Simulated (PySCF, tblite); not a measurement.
# C5H12NP: changes of charge, part 2 of 4

tblite 0.8.0 and PySCF 2.14.0. Atoms count from 0.

## (8) Harmonic vibrations with GFN2-xTB

What the job is given:

```
{"job": {"kind": "ir", "xc": "GFN2-xTB", "basis": "xTB"}, "charge": 1, "multiplicity": 2}
C     -2.069501    -0.212001     0.813467
C     -1.258468     0.207693    -0.395559
C     -0.241538     1.345447    -0.074060
P      1.184222     0.199250    -0.301228
C      1.875027    -0.518882     1.210523
N      2.313948     0.291304    -1.385298
C     -0.282154    -0.876224    -0.864027
H     -1.433712    -0.483908     1.653789
H     -2.699485    -1.063695     0.568428
H     -2.711420     0.607491     1.131083
H     -1.930787     0.504052    -1.204319
H     -0.358906     1.764783     0.923208
H     -0.246241     2.151044    -0.807690
H      2.467603     0.245581     1.713458
H      2.531303    -1.334377     0.906819
H      1.090090    -0.877211     1.872280
H      2.285999     0.965761    -2.137843
H     -0.246650    -1.047058    -1.937873
H     -0.316716    -1.823472    -0.327323
```

The program printed:

```text
mode    cm-1     km/mol
  1      58.9      2.52
  2     138.5      0.01
  3     155.7      1.44
  4     192.1      3.20
  5     201.4      9.78
  6     230.7     11.29
  7     258.1     10.54
  8     307.5     27.27
  9     354.3      2.82
 10     377.7     25.30
 11     484.5     69.83
 12     622.2     11.55
 13     683.5     10.25
 14     704.5     13.65
 15     749.7     11.62
 16     780.0     72.32
 17     835.0     22.01
 18     841.7     21.10
 19     864.5     34.46
 20     882.1    116.17
 21     934.5     20.06
 22     950.2      0.98
 23     984.5     20.62
 24    1047.0      1.14
 25    1064.4     19.01
 26    1098.5      2.59
 27    1127.8     19.91
 28    1149.4      2.04
 29    1160.6      8.76
 30    1205.9      2.11
 31    1278.1     19.61
 32    1285.9     13.55
 33    1367.9     17.78
 34    1379.4     17.11
 35    1381.2      0.85
 36    1383.9     12.97
 37    1407.0     48.63
 38    1461.2     24.18
 39    1468.7      7.36
 40    2955.9      7.97
 41    2984.1     12.68
 42    2991.4     16.95
 43    2994.0      4.24
 44    2997.2      9.91
 45    3004.5      2.22
 46    3008.9      4.39
 47    3022.2      1.82
 48    3031.4      9.08
 49    3038.2     18.28
 50    3053.2      2.62
 51    3394.9     74.49
ZPE 414.714  H(298)-E 442.356  G(298)-E 325.472 kJ/mol  S 392.03 J/(mol K)
```

Which atoms move in the most intense modes:

```tsv
cm⁻¹	km/mol	atoms
308	27.3	H16 45 %, P3 21 %
378	25.3	H16 19 %, C0 14 %, C1 11 %
484	69.8	H16 22 %, C1 17 %, P3 14 %
780	72.3	H16 39 %, C2 13 %, P3 11 %
864	34.5	C2 14 %, H16 11 %, C1 10 %
882	116.2	H16 19 %, H14 15 %, P3 13 %, H15 11 %
1407	48.6	H7 29 %, H9 27 %, H8 23 %, C0 18 %
3395	74.5	H16 93 %
```

## (9) Geometry optimisation at B3LYP-D3(BJ)/ma-def2-SVP

This step treats C₅H₁₂NP+ (doublet), labelled `C[C@H]1C[P@+](C)([NH])C1` (the label fixes atoms and charge, not where charge and spin sit).

Settings changed since step 8:

```diff
@@ -1,2 +1,2 @@
-{"job": {"kind": "ir", "xc": "GFN2-xTB", "basis": "xTB"}, "charge": 1, "multiplicity": 2}
+{"job": {"xc": "B3LYP", "basis": "ma-def2-SVP", "d3": "d3bj", "grid": 1, "kind": "geom"}, "charge": 1, "multiplicity": 2}
 C     -2.069501    -0.212001     0.813467
```

The program printed:

```text
step   0  E = -593.30698375  max force = 0.050600
step   1  E = -593.31523700  max force = 0.011932
step   2  E = -593.31631954  max force = 0.003828
step   3  E = -593.31650283  max force = 0.001099
step   4  E = -593.31653129  max force = 0.000784
step   5  E = -593.31654706  max force = 0.000612
step   6  E = -593.31656053  max force = 0.000475
step   7  E = -593.31656838  max force = 0.000213
optimisation converged
```

Wall time 5.9 min (1 thread of Arm Neoverse N1, shared host); peak memory 0.78 GiB.

Step by step:

```tsv
step	energy from step 0 (eV)	largest force component (eV/Å)
0	0.0000	2.6020
1	-0.2246	0.6136
2	-0.2540	0.1968
3	-0.2590	0.0565
4	-0.2598	0.0403
5	-0.2602	0.0315
6	-0.2606	0.0244
7	-0.2608	0.0110
```

Close pairs (by a distance rule), those that changed most:

```tsv
bond	before (Å)	after (Å)	change (Å)
P3–N5	1.568	1.676	+0.107
P3–C6	1.904	1.838	-0.066
C1–C6	1.532	1.575	+0.042
N5–H16	1.011	1.031	+0.020
C1–C2	1.559	1.574	+0.015
C0–H7	1.088	1.103	+0.014
C2–P3	1.843	1.829	-0.014
C0–H8	1.087	1.101	+0.013
```

The next job starts from the end point, and lists it.

```tsv
at the end point	value
point group (found at 0.08 Å tolerance)	C1
rotational constants (GHz, main isotopes)	3.677, 1.602, 1.447
⟨S²⟩	0.755
```

## (10) Single point (C5H12NP): PBE0-D3(BJ)/ma-def2-SVP

Geometry: B3LYP-D3(BJ)/ma-def2-SVP, that of another charge or spin state.

What the job is given:

```
{"job": {"kind": "sp", "xc": "PBE0", "basis": "ma-def2-SVP", "d3": "d3bj", "grid": 2}, "charge": 0, "multiplicity": 1}
C     -2.085160    -0.197497     0.839446
C     -1.272123     0.178441    -0.392961
C     -0.228753     1.329417    -0.139361
P      1.113389     0.097227    -0.298912
C      1.890309    -0.421544     1.244650
N      2.337737     0.166987    -1.441042
C     -0.284545    -0.954663    -0.862216
H     -1.441141    -0.478022     1.689473
H     -2.747385    -1.049497     0.623253
H     -2.714000     0.647435     1.159306
H     -1.946168     0.450914    -1.217459
H     -0.294030     1.843681     0.830669
H     -0.193014     2.083451    -0.939806
H      2.580215     0.362474     1.592826
H      2.449753    -1.351716     1.064172
H      1.107296    -0.586551     1.998927
H      2.338132     0.973755    -2.083016
H     -0.260225    -1.115960    -1.949878
H     -0.358765    -1.928596    -0.356287
```

The program printed:

```text
coarse grid: 15560 points
cycle   1  E = -592.9378485810  dE =  6.552e-01  |g| = 6.480e-01  |ddm| = 5.545e+00
cycle   2  E = -592.6231696677  dE =  3.147e-01  |g| = 1.258e+00  |ddm| = 1.721e+01
cycle   3  E = -593.0358236995  dE = -4.127e-01  |g| = 2.191e-01  |ddm| = 1.531e+01
cycle   4  E = -593.0482655658  dE = -1.244e-02  |g| = 4.226e-02  |ddm| = 5.132e-01
cycle   5  E = -593.0486996390  dE = -4.341e-04  |g| = 1.221e-02  |ddm| = 1.360e-01
cycle   6  E = -593.0487355032  dE = -3.586e-05  |g| = 3.203e-03  |ddm| = 3.131e-02
cycle   7  E = -593.0487382270  dE = -2.724e-06  |g| = 5.451e-04  |ddm| = 1.029e-02
final grid: 143424 points
cycle   8  E = -593.1200905552  dE = -2.848e-05  |g| = 9.523e-03  |ddm| = 1.179e-01
cycle   9  E = -593.1200775298  dE =  1.303e-05  |g| = 1.211e-02  |ddm| = 6.062e-02
cycle  10  E = -593.1201126214  dE = -3.509e-05  |g| = 2.252e-03  |ddm| = 4.246e-02
cycle  11  E = -593.1201138739  dE = -1.253e-06  |g| = 2.410e-04  |ddm| = 7.732e-03
cycle  12  E = -593.1201138863  dE = -1.230e-08  |g| = 9.778e-05  |ddm| = 9.693e-04
cycle  13  E = -593.1201138886  dE = -2.384e-09  |g| = 1.835e-05  |ddm| = 2.495e-04
converged SCF energy = -593.1201138886
```

It took 20 s on 1 thread of Arm Neoverse N1, shared host; peak memory 0.67 GiB.

## (11) Single point (C₅H₁₂NP+ (doublet), C[C@H]1C[P@+](C)([NH])C1): PBE0-D3(BJ)/ma-def2-SVP

Geometry: B3LYP-D3(BJ)/ma-def2-SVP.

Settings changed since step 10:

```diff
@@ -1,2 +1,2 @@
-{"job": {"kind": "sp", "xc": "PBE0", "basis": "ma-def2-SVP", "d3": "d3bj", "grid": 2}, "charge": 0, "multiplicity": 1}
+{"job": {"kind": "sp", "xc": "PBE0", "basis": "ma-def2-SVP", "d3": "d3bj", "grid": 2}, "charge": 1, "multiplicity": 2}
 C     -2.085160    -0.197497     0.839446
```

The program printed:

```text
final grid: 143424 points
cycle   1  E = -592.4173869614  dE =  3.490e-01  |g| = 8.689e-01  |ddm| = 1.753e+00
cycle   2  E = -588.7118772217  dE =  3.706e+00  |g| = 1.939e+00  |ddm| = 4.722e+01
cycle   3  E = -592.7621766069  dE = -4.050e+00  |g| = 3.062e-01  |ddm| = 4.729e+01
cycle   4  E = -592.8292800148  dE = -6.710e-02  |g| = 2.092e-01  |ddm| = 1.013e+00
cycle   5  E = -592.8515835441  dE = -2.230e-02  |g| = 7.314e-02  |ddm| = 4.608e-01
cycle   6  E = -592.8550767995  dE = -3.493e-03  |g| = 3.750e-02  |ddm| = 1.719e-01
cycle   7  E = -592.8561299969  dE = -1.053e-03  |g| = 1.522e-02  |ddm| = 1.057e-01
cycle   8  E = -592.8563196703  dE = -1.897e-04  |g| = 3.734e-03  |ddm| = 4.462e-02
cycle   9  E = -592.8563412533  dE = -2.158e-05  |g| = 1.882e-03  |ddm| = 1.110e-02
cycle  10  E = -592.8563567033  dE = -1.545e-05  |g| = 1.451e-03  |ddm| = 1.249e-02
cycle  11  E = -592.8563670621  dE = -1.036e-05  |g| = 7.627e-04  |ddm| = 1.278e-02
cycle  12  E = -592.8563711272  dE = -4.065e-06  |g| = 3.964e-04  |ddm| = 1.027e-02
cycle  13  E = -592.8563717288  dE = -6.015e-07  |g| = 2.161e-04  |ddm| = 3.784e-03
cycle  14  E = -592.8563718264  dE = -9.763e-08  |g| = 7.393e-05  |ddm| = 1.829e-03
cycle  15  E = -592.8563718321  dE = -5.708e-09  |g| = 4.431e-05  |ddm| = 4.063e-04
converged SCF energy = -592.8563718321
```

Wall time 54 s (1 thread of Arm Neoverse N1, shared host); peak memory 0.71 GiB.

## (12) Single point (C5H12NP): PBE0-D3(BJ)/ma-def2-SVP in dichloromethane

Geometry: B3LYP-D3(BJ)/ma-def2-SVP.

What the job is given:

```
{"job": {"kind": "sp", "xc": "PBE0", "basis": "ma-def2-SVP", "d3": "d3bj", "grid": 2, "solvent": "dichloromethane"}, "charge": 0, "multiplicity": 1}
C     -1.989620    -0.264465     0.889586
C     -1.248922     0.199472    -0.362599
C     -0.212870     1.340549    -0.105273
P      1.199912     0.152788    -0.403220
C      1.737626    -0.476907     1.214953
N      2.500153     0.441161    -1.250172
C     -0.268664    -0.864654    -0.952125
H     -1.292509    -0.583794     1.680385
H     -2.648439    -1.118336     0.664368
H     -2.611745     0.545072     1.303644
H     -1.993116     0.507386    -1.114286
H     -0.259417     1.833526     0.878094
H     -0.225546     2.117328    -0.884972
H      2.365936     0.288543     1.693000
H      2.346028    -1.378122     1.051096
H      0.884198    -0.715726     1.862416
H      2.344643     0.807453    -2.189186
H     -0.301168    -0.917441    -2.051072
H     -0.354260    -1.886755    -0.551879
```

The program printed:

```text
final grid: 143424 points
cycle   1  E = -593.1530015333  dE = -1.406e-03  |g| = 6.014e-02  |ddm| = 7.507e-01
cycle   2  E = -593.1511011722  dE =  1.900e-03  |g| = 1.090e-01  |ddm| = 3.427e-01
cycle   3  E = -593.1539149438  dE = -2.814e-03  |g| = 3.193e-03  |ddm| = 1.746e-01
cycle   4  E = -593.1539178642  dE = -2.920e-06  |g| = 1.091e-03  |ddm| = 1.409e-02
cycle   5  E = -593.1539182280  dE = -3.638e-07  |g| = 5.967e-04  |ddm| = 5.602e-03
cycle   6  E = -593.1539183308  dE = -1.028e-07  |g| = 6.314e-05  |ddm| = 2.290e-03
cycle   7  E = -593.1539183318  dE = -9.913e-10  |g| = 2.789e-05  |ddm| = 2.865e-04
converged SCF energy = -593.1539183318
```

Run time: 20 s. Hardware: 1 thread of Arm Neoverse N1, shared host; peak memory 0.87 GiB.

## (13) Single point (C5H12NP+ (doublet), C[C@H]1C[P@+](C)([NH])C1): PBE0-D3(BJ)/ma-def2-SVP in dichloromethane

Geometry: B3LYP-D3(BJ)/ma-def2-SVP.

What the job is given:

```
{"job": {"kind": "sp", "xc": "PBE0", "basis": "ma-def2-SVP", "d3": "d3bj", "grid": 2, "solvent": "dichloromethane"}, "charge": 1, "multiplicity": 2}
C     -2.085160    -0.197497     0.839446
C     -1.272123     0.178441    -0.392961
C     -0.228753     1.329417    -0.139361
P      1.113389     0.097227    -0.298912
C      1.890309    -0.421544     1.244650
N      2.337737     0.166987    -1.441042
C     -0.284545    -0.954663    -0.862216
H     -1.441141    -0.478022     1.689473
H     -2.747385    -1.049497     0.623253
H     -2.714000     0.647435     1.159306
H     -1.946168     0.450914    -1.217459
H     -0.294030     1.843681     0.830669
H     -0.193014     2.083451    -0.939806
H      2.580215     0.362474     1.592826
H      2.449753    -1.351716     1.064172
H      1.107296    -0.586551     1.998927
H      2.338132     0.973755    -2.083016
H     -0.260225    -1.115960    -1.949878
H     -0.358765    -1.928596    -0.356287
```

The program printed:

```text
final grid: 143424 points
cycle   1  E = -592.9372920360  dE = -1.184e-03  |g| = 2.309e-02  |ddm| = 5.862e-01
cycle   2  E = -592.9371519856  dE =  1.401e-04  |g| = 2.907e-02  |ddm| = 1.114e-01
cycle   3  E = -592.9375849583  dE = -4.330e-04  |g| = 3.730e-03  |ddm| = 5.546e-02
cycle   4  E = -592.9375920758  dE = -7.118e-06  |g| = 9.160e-04  |ddm| = 7.317e-03
cycle   5  E = -592.9375926283  dE = -5.525e-07  |g| = 2.142e-04  |ddm| = 2.692e-03
cycle   6  E = -592.9375927118  dE = -8.351e-08  |g| = 1.277e-04  |ddm| = 1.011e-03
cycle   7  E = -592.9375927448  dE = -3.304e-08  |g| = 7.391e-05  |ddm| = 3.749e-04
cycle   8  E = -592.9375927844  dE = -3.957e-08  |g| = 3.963e-05  |ddm| = 6.983e-04
cycle   9  E = -592.9375927959  dE = -1.147e-08  |g| = 2.169e-05  |ddm| = 4.348e-04
cycle  10  E = -592.9375927977  dE = -1.818e-09  |g| = 9.977e-06  |ddm| = 1.675e-04
converged SCF energy = -592.9375927977
```

Wall time 40 s (1 thread of Arm Neoverse N1, shared host); peak memory 0.89 GiB.

## (14) Single point (C₅H₁₂NP): PBE0-D3(BJ)/ma-def2-SVP in water

Geometry: B3LYP-D3(BJ)/ma-def2-SVP.

What the job is given:

```
{"job": {"kind": "sp", "xc": "PBE0", "basis": "ma-def2-SVP", "d3": "d3bj", "grid": 2, "solvent": "water"}, "charge": 0, "multiplicity": 1}
C     -1.989620    -0.264465     0.889586
C     -1.248922     0.199472    -0.362599
C     -0.212870     1.340549    -0.105273
P      1.199912     0.152788    -0.403220
C      1.737626    -0.476907     1.214953
N      2.500153     0.441161    -1.250172
C     -0.268664    -0.864654    -0.952125
H     -1.292509    -0.583794     1.680385
H     -2.648439    -1.118336     0.664368
H     -2.611745     0.545072     1.303644
H     -1.993116     0.507386    -1.114286
H     -0.259417     1.833526     0.878094
H     -0.225546     2.117328    -0.884972
H      2.365936     0.288543     1.693000
H      2.346028    -1.378122     1.051096
H      0.884198    -0.715726     1.862416
H      2.344643     0.807453    -2.189186
H     -0.301168    -0.917441    -2.051072
H     -0.354260    -1.886755    -0.551879
```

The program printed:

```text
final grid: 143424 points
cycle   1  E = -593.1555453082  dE = -2.088e-03  |g| = 6.778e-02  |ddm| = 8.667e-01
cycle   2  E = -593.1532829452  dE =  2.262e-03  |g| = 1.205e-01  |ddm| = 3.688e-01
cycle   3  E = -593.1567137002  dE = -3.431e-03  |g| = 3.759e-03  |ddm| = 1.834e-01
cycle   4  E = -593.1567183241  dE = -4.624e-06  |g| = 1.384e-03  |ddm| = 1.948e-02
cycle   5  E = -593.1567189605  dE = -6.364e-07  |g| = 7.724e-04  |ddm| = 8.497e-03
cycle   6  E = -593.1567191305  dE = -1.700e-07  |g| = 7.442e-05  |ddm| = 2.700e-03
cycle   7  E = -593.1567191319  dE = -1.353e-09  |g| = 3.446e-05  |ddm| = 3.241e-04
converged SCF energy = -593.1567191319
```

Wall time 20 s (1 thread of Arm Neoverse N1, shared host); peak memory 0.87 GiB.

## (15) Single point (C₅H₁₂NP+ (doublet), C[C@H]1C[P@+](C)([NH])C1): PBE0-D3(BJ)/ma-def2-SVP in water

Geometry: B3LYP-D3(BJ)/ma-def2-SVP.

What the job is given:

```
{"job": {"kind": "sp", "xc": "PBE0", "basis": "ma-def2-SVP", "d3": "d3bj", "grid": 2, "solvent": "water"}, "charge": 1, "multiplicity": 2}
C     -2.085160    -0.197497     0.839446
C     -1.272123     0.178441    -0.392961
C     -0.228753     1.329417    -0.139361
P      1.113389     0.097227    -0.298912
C      1.890309    -0.421544     1.244650
N      2.337737     0.166987    -1.441042
C     -0.284545    -0.954663    -0.862216
H     -1.441141    -0.478022     1.689473
H     -2.747385    -1.049497     0.623253
H     -2.714000     0.647435     1.159306
H     -1.946168     0.450914    -1.217459
H     -0.294030     1.843681     0.830669
H     -0.193014     2.083451    -0.939806
H      2.580215     0.362474     1.592826
H      2.449753    -1.351716     1.064172
H      1.107296    -0.586551     1.998927
H      2.338132     0.973755    -2.083016
H     -0.260225    -1.115960    -1.949878
H     -0.358765    -1.928596    -0.356287
```

The program printed:

```text
final grid: 143424 points
cycle   1  E = -592.9470710561  dE = -1.724e-03  |g| = 2.627e-02  |ddm| = 6.893e-01
cycle   2  E = -592.9469139334  dE =  1.571e-04  |g| = 3.252e-02  |ddm| = 1.259e-01
cycle   3  E = -592.9474552271  dE = -5.413e-04  |g| = 4.231e-03  |ddm| = 5.980e-02
cycle   4  E = -592.9474643727  dE = -9.146e-06  |g| = 1.110e-03  |ddm| = 8.736e-03
cycle   5  E = -592.9474652176  dE = -8.449e-07  |g| = 2.708e-04  |ddm| = 3.720e-03
cycle   6  E = -592.9474653470  dE = -1.294e-07  |g| = 1.552e-04  |ddm| = 1.300e-03
cycle   7  E = -592.9474653967  dE = -4.971e-08  |g| = 9.122e-05  |ddm| = 4.434e-04
cycle   8  E = -592.9474654589  dE = -6.220e-08  |g| = 4.728e-05  |ddm| = 8.650e-04
cycle   9  E = -592.9474654748  dE = -1.590e-08  |g| = 2.652e-05  |ddm| = 4.875e-04
cycle  10  E = -592.9474654774  dE = -2.639e-09  |g| = 1.188e-05  |ddm| = 1.908e-04
converged SCF energy = -592.9474654774
```

It took 41 s on 1 thread of Arm Neoverse N1, shared host; peak memory 0.89 GiB.

## (16) Single point (C5H12NP− (doublet)): PBE0-D3(BJ)/ma-def2-SVP

Geometry: B3LYP-D3(BJ)/ma-def2-SVP, that of another charge or spin state.

What the job is given:

```
{"job": {"kind": "sp", "xc": "PBE0", "basis": "ma-def2-SVP", "d3": "d3bj", "grid": 2}, "charge": -1, "multiplicity": 2}
C     -1.989620    -0.264465     0.889586
C     -1.248922     0.199472    -0.362599
C     -0.212870     1.340549    -0.105273
P      1.199912     0.152788    -0.403220
C      1.737626    -0.476907     1.214953
N      2.500153     0.441161    -1.250172
C     -0.268664    -0.864654    -0.952125
H     -1.292509    -0.583794     1.680385
H     -2.648439    -1.118336     0.664368
H     -2.611745     0.545072     1.303644
H     -1.993116     0.507386    -1.114286
H     -0.259417     1.833526     0.878094
H     -0.225546     2.117328    -0.884972
H      2.365936     0.288543     1.693000
H      2.346028    -1.378122     1.051096
H      0.884198    -0.715726     1.862416
H      2.344643     0.807453    -2.189186
H     -0.301168    -0.917441    -2.051072
H     -0.354260    -1.886755    -0.551879
```

The program printed:

```text
final grid: 143424 points
cycle   1  E = -593.0997660292  dE = -2.049e-03  |g| = 6.867e-02  |ddm| = 2.075e+02
cycle   2  E = -593.0959046203  dE =  3.861e-03  |g| = 1.110e-01  |ddm| = 7.106e+01
cycle   3  E = -593.1027925963  dE = -6.888e-03  |g| = 2.003e-02  |ddm| = 5.324e+01
cycle   4  E = -593.1029969022  dE = -2.043e-04  |g| = 2.624e-03  |ddm| = 1.373e+01
cycle   5  E = -593.1030240180  dE = -2.712e-05  |g| = 1.379e-03  |ddm| = 1.953e+01
cycle   6  E = -593.1030362405  dE = -1.222e-05  |g| = 7.613e-04  |ddm| = 1.518e+01
cycle   7  E = -593.1030402809  dE = -4.040e-06  |g| = 3.568e-04  |ddm| = 8.812e+00
cycle   8  E = -593.1030419850  dE = -1.704e-06  |g| = 2.161e-04  |ddm| = 7.081e+00
cycle   9  E = -593.1030422792  dE = -2.943e-07  |g| = 9.119e-05  |ddm| = 2.338e+00
cycle  10  E = -593.1030423584  dE = -7.920e-08  |g| = 8.577e-05  |ddm| = 1.095e+00
cycle  11  E = -593.1030423786  dE = -2.019e-08  |g| = 3.544e-05  |ddm| = 4.801e-01
cycle  12  E = -593.1030423852  dE = -6.641e-09  |g| = 2.357e-05  |ddm| = 3.420e-01
converged SCF energy = -593.1030423852
```

Wall time 45 s (1 thread of Arm Neoverse N1, shared host); peak memory 0.72 GiB.

[end of part 2 of 4]
